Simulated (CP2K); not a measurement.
# SiH4O4 (orthosilicic acid) at PM6

What is the vertical ionisation energy of SiH4O4 (orthosilicic acid) at PM6? 

The results are computed with CP2K 2026.2.

4 further runs of the same task are left out: 4 set aside as unsound or not needed.

### 1 Starting point

SiH4O4 has 9 atoms, charge 0, and is taken as a singlet. SMILES: `O[Si](O)(O)O`. The shape is that of a PBE0-D4/def2-TZVP optimisation. This is one conformer, not always the lowest.

Bond lengths: O1–Si2 1.631 Å, Si2–O3 1.631 Å, Si2–O4 1.631 Å, Si2–O5 1.631 Å, O1–H6 0.958 Å, O3–H7 0.958 Å, O4–H8 0.958 Å, O5–H9 0.958 Å. Angles: O1–Si2–O3 106.4°, O1–Si2–O4 115.8°, O1–Si2–O5 106.4°, O3–Si2–O4 106.4°, O3–Si2–O5 115.8°, O4–Si2–O5 106.4°, Si2–O1–H6 116.6°, Si2–O3–H7 116.6°, Si2–O4–H8 116.6°, Si2–O5–H9 116.6°.

### 2 The energy at PM6

Contents of gas.inp:

```
&GLOBAL
  PROJECT gas
  RUN_TYPE ENERGY
  PRINT_LEVEL MEDIUM
&END GLOBAL

&FORCE_EVAL
  METHOD QUICKSTEP
  &DFT
    CHARGE 0
    MULTIPLICITY 1
    # Quickstep
    &QS
      METHOD PM6
      EPS_DEFAULT 1.0E-10
      &SE
        &COULOMB
          CUTOFF [angstrom] 50
          RC_RANGE [angstrom] 0
        &END COULOMB
        &EXCHANGE
          CUTOFF [angstrom] 50
          RC_RANGE [angstrom] 0
        &END EXCHANGE
      &END SE
    &END QS
    # no periodic images
    &POISSON
      PERIODIC NONE
      POISSON_SOLVER ANALYTIC
    &END POISSON
    # self-consistent field
    &SCF
      SCF_GUESS ATOMIC
      EPS_SCF 1.0E-06
      MAX_SCF 50
      &OT ON
        MINIMIZER DIIS
        PRECONDITIONER FULL_SINGLE_INVERSE
      &END OT
      &OUTER_SCF
        EPS_SCF 1.0E-06
        MAX_SCF 5
      &END OUTER_SCF
    &END SCF
    # extra output
    &PRINT
      &MOMENTS
        PERIODIC F
        REFERENCE COM
        MAX_MOMENT 1
      &END MOMENTS
      &MO_CUBES
        NLUMO 5
        NHOMO -1
        WRITE_CUBE F
      &END MO_CUBES
      &HIRSHFELD OFF
      &END HIRSHFELD
    &END PRINT
  &END DFT
  &SUBSYS
    &CELL
      ABC [angstrom] 15.2 15.4 15.6
      PERIODIC NONE
    &END CELL
    &COORD
      O     -0.969050     0.776350    -1.057560
      Si     0.000010     0.000030    -0.000040
      O      1.527610     0.433680    -0.372150
      O     -0.043140    -1.629280    -0.059900
      O     -0.515400     0.419370     1.489460
      H     -0.639460     0.869750    -1.952330
      H      2.226280    -0.135170    -0.046190
      H     -0.768040    -2.056130     0.398680
      H     -0.818790     1.321420     1.600040
    &END COORD
    &TOPOLOGY
      &CENTER_COORDINATES
      &END CENTER_COORDINATES
    &END TOPOLOGY
  &END SUBSYS
&END FORCE_EVAL
```

The run is started by

```bash
OMP_NUM_THREADS=1 cp2k.psmp -i gas.inp > gas.out 2>&1
```

The log of the run:

```text
CP2K| version string:                                       CP2K version 2026.2
[...]
 GLOBAL| Method name                                                        CP2K
[...]
 GLOBAL| Run type                                                         ENERGY
[...]
                             - Atoms:                                          9
[...]
                             - Spherical basis functions:                     29
[...]
 Number of electrons:                                                         32
[...]
     1 OT DIIS     0.80E-01    0.0     0.23238671       -41.3011561725 -4.13E+01
[...]
     8 OT DIIS     0.80E-01    0.0     0.00000084       -47.7104354776 -7.55E-10
  *** SCF run converged in     8 steps ***
  Core-core repulsion energy [eV]:                           2302.35751317978065
  Core Hamiltonian energy [eV]:                             -2217.76532489075453
  Two-electron integral energy [eV]:                        -2765.71832406795602
  Electronic energy [eV]:                                   -3600.62448692473299
  Total energy [eV]:                                        -1298.26697374495211
  Atomic reference energy [eV]:                              1285.99352182546090
  Heat of formation [kcal/mol]:                              -283.03254747655205
[...]
 SE_DIPOLE| Moment [Debye]          0.00002464       0.00044320      -0.00063377
 SE_DIPOLE| Derivative [a.u.]       0.00000000       0.00000000       0.00000000
 *** WARNING in qs_scf_post_se.F:140 :: Printing of MO cube files not ***
 *** implemented for Semi-Empirical method.                           ***
 ENERGY| Total FORCE_EVAL ( QS ) energy [hartree]            -47.710435477618987
[...]
```

It took 0.72 s on 1 thread of Arm Neoverse V1, shared host.

### 3 The doublet cation at the same level

Contents of molecule.inp:

```
&GLOBAL
  PROJECT_NAME molecule
  RUN_TYPE ENERGY
  PRINT_LEVEL MEDIUM
&END

&FORCE_EVAL
  METHOD Quickstep
  &DFT
    CHARGE 1
    MULTIPLICITY 2
    UKS T
    &QS
      METHOD PM6
      EPS_DEFAULT 1.0E-10
      &SE
        &COULOMB
          CUTOFF [angstrom] 50
          RC_RANGE [angstrom] 0
        &END
        &EXCHANGE
          CUTOFF [angstrom] 50
          RC_RANGE [angstrom] 0
        &END
      &END
    &END
    &POISSON
      PERIODIC NONE
      POISSON_SOLVER ANALYTIC
    &END
    &SCF
      SCF_GUESS ATOMIC
      EPS_SCF 1.0E-06
      MAX_SCF 50
      &OT
        MINIMIZER DIIS
        PRECONDITIONER FULL_SINGLE_INVERSE
      &END
      &OUTER_SCF
        EPS_SCF 1.0E-06
        MAX_SCF 5
      &END
    &END
    &PRINT
      &MOMENTS
        PERIODIC F
        REFERENCE COM
        MAX_MOMENT 1
      &END
      &MO_CUBES
        NLUMO 5
        NHOMO -1
        WRITE_CUBE F
      &END
      &HIRSHFELD OFF
      &END
    &END
  &END
  &SUBSYS
    &CELL
      ABC 15.2 15.4 15.6
      PERIODIC NONE
    &END
    &COORD
      O     -0.969050     0.776350    -1.057560
      Si     0.000010     0.000030    -0.000040
      O      1.527610     0.433680    -0.372150
      O     -0.043140    -1.629280    -0.059900
      O     -0.515400     0.419370     1.489460
      H     -0.639460     0.869750    -1.952330
      H      2.226280    -0.135170    -0.046190
      H     -0.768040    -2.056130     0.398680
      H     -0.818790     1.321420     1.600040
    &END
    &TOPOLOGY
      &CENTER_COORDINATES
      &END
    &END
  &END
&END
```

The run is started by

```bash
OMP_NUM_THREADS=1 cp2k.psmp molecule.inp > molecule.out
```

The log of the run:

```text
CP2K| version string:                                       CP2K version 2026.2
[...]
 GLOBAL| Method name                                                        CP2K
[...]
 GLOBAL| Run type                                                         ENERGY
[...]
                             - Atoms:                                          9
[...]
                             - Spherical basis functions:                     29
[...]
 Number of electrons:                                                         16
[...]
     1 OT DIIS     0.80E-01    0.0     0.12407084       -40.8774626347 -4.09E+01
[...]
    39 OT DIIS     0.80E-01    0.0     0.00000096       -47.2782162906 -9.00E-10
  *** SCF run converged in    39 steps ***
  Core-core repulsion energy [eV]:                           2302.35751317978065
  Core Hamiltonian energy [eV]:                             -2159.64937114828990
  Two-electron integral energy [eV]:                        -2858.42766713450555
  Electronic energy [eV]:                                   -3588.86320471554245
  Total energy [eV]:                                        -1286.50569153576225
  Atomic reference energy [eV]:                              1285.99352182546090
  Heat of formation [kcal/mol]:                               -11.81091503822606
[...]
 SE_DIPOLE| Moment [Debye]          1.38190817       1.17056933       1.52559083
 SE_DIPOLE| Derivative [a.u.]       0.00000000       0.00000000       0.00000000
 *** WARNING in qs_scf_post_se.F:140 :: Printing of MO cube files not ***
 *** implemented for Semi-Empirical method.                           ***
 ENERGY| Total FORCE_EVAL ( QS ) energy [hartree]            -47.278216290561502
[...]
```

Wall time 1.6 s (1 thread of Arm Neoverse V1, shared host).

### 4 Results

Level: PM6.

| quantity | value |
| --- | --- |
| singlet SiH4O4: total energy | -47.71044 Eh |
| singlet SiH4O4: dipole moment | 0.00 D |
| singlet SiH4O4: heat of formation | -283.0 kcal/mol |
| doublet cation: total energy | -47.27822 Eh |
| doublet cation: heat of formation | -11.8 kcal/mol |
| vertical ionisation energy (to the doublet cation) | 11.761 eV |

The vertical ionisation energy comes to 11.76 eV (1135 kJ/mol).
